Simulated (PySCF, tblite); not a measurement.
# CH₈BF₃Si₃: geometry, infrared bands and NMR shifts

Wanted: the infrared bands and NMR shifts of CH₈BF₃Si₃ (`FB(F)C[SiH2][Si@H](F)[SiH3]`), by calculation.

The runs use tblite 0.8.0 and PySCF 2.14.0, with density-fitted response routines of our own; the level of theory stands in each step. All values are computed, except where a source is named. Atoms are numbered from 0 throughout.

## (1) Starting geometry

16 atoms, charge 0, multiplicity 1; geometry from: force field or distance geometry start.

Bonds of the start (Å): F0–B1 1.47, B1–F2 1.44, B1–C3 1.59, C3–Si4 1.84, Si4–Si5 2.20, Si5–F6 1.68, Si5–Si7 2.26, C3–H8 1.13, C3–H9 1.11, Si4–H10 1.48, Si4–H11 1.47, Si5–H12 1.44, Si7–H13 1.45, Si7–H14 1.47, Si7–H15 1.46.

## (2) Optimising the geometry with GFN2-xTB

The job: settings as JSON, then the geometry in Å.

```
{"job": {"kind": "relax", "xc": "GFN2-xTB", "basis": "xTB"}, "charge": 0, "multiplicity": 1}
F     -2.195300    -2.394500    -0.454200
B     -2.275900    -0.959100    -0.736600
F     -3.162200    -0.620200    -1.820100
C     -2.210600     0.097300     0.455400
Si    -0.506700     0.637500     0.898900
Si     1.121200    -0.614900     0.097800
F      1.442600    -1.889300     1.146700
Si     2.973900     0.675800     0.130200
H     -2.726800    -0.303400     1.371200
H     -2.778000     1.009700     0.164100
H     -0.333400     2.042900     0.460000
H     -0.402100     0.617300     2.369200
H      0.889300    -1.169800    -1.214000
H      3.239900     1.117100     1.490500
H      2.785600     1.839000    -0.747100
H      4.131000    -0.076500    -0.355900
```

Command:

```console
$ OMP_NUM_THREADS=1 python probes_run.py task.json out
```

One launch serves the whole session: the jobs run in the order shown.

**Question.** This job is followed by: GFN2-xTB harmonic vibrations, gas phase; GIAO PBE0/pcSseg-1 NMR shielding, non-relativistic, gas phase. Predict these results of the whole session: strongest single infrared mode (GFN2-xTB); zero-point energy (GFN2-xTB); 13C shifts against TMS (PBE0/pcSseg-1); 1H shifts against TMS (PBE0/pcSseg-1, means over atoms taken as alike); 19F shifts against CFCl3 (PBE0/pcSseg-1, means over atoms taken as alike); 11B shifts against BF3·OEt2 (PBE0/pcSseg-1); 29Si shifts against TMS (PBE0/pcSseg-1).

**Answer**, as computed:

| quantity | value |
| --- | --- |
| strongest single infrared mode (GFN2-xTB) | 2171 cm⁻¹, 512 km/mol |
| zero-point energy (GFN2-xTB) | 54.7 kcal/mol |
| 13C shifts against TMS (PBE0/pcSseg-1) | -5.5 ppm |
| 1H shifts against TMS (PBE0/pcSseg-1, means over atoms taken as alike) | 6.32, 4.59, 4.22, 3.66, 0.54, 0.24 ppm |
| 19F shifts against CFCl3 (PBE0/pcSseg-1, means over atoms taken as alike) | -73.8, -269.5 ppm |
| 11B shifts against BF3·OEt2 (PBE0/pcSseg-1) | 29.4 ppm |
| 29Si shifts against TMS (PBE0/pcSseg-1) | 29.9, -77.1, -112.1 ppm |

What this shows: The optimisation took 258 steps and gained 1.496 eV; among the close pairs (by a distance rule), F0–B1 changed most, from 1.465 to 1.332 Å. The lowest mode is slightly imaginary (18i cm⁻¹), a soft motion within the noise of the Hessian, so the minimum is not strictly shown. The strongest single mode, at 2171 cm⁻¹, is spread over several atoms, H11, H12, H10 among them. Unscaled tight-binding wavenumbers are off by several per cent, some by more. Its intensities can rank the bands wrongly. At PBE0/pcSseg-1: The largest span, 284 ppm, is at F0, F2, where the paramagnetic term is -226 ppm.

Wall time with 16 atoms in the input: PBE0/pcSseg-1 NMR shielding in PySCF, 2.5 min, on one thread of Intel Xeon at 2.5 GHz. The hosts were shared with other jobs, which can slow a run.
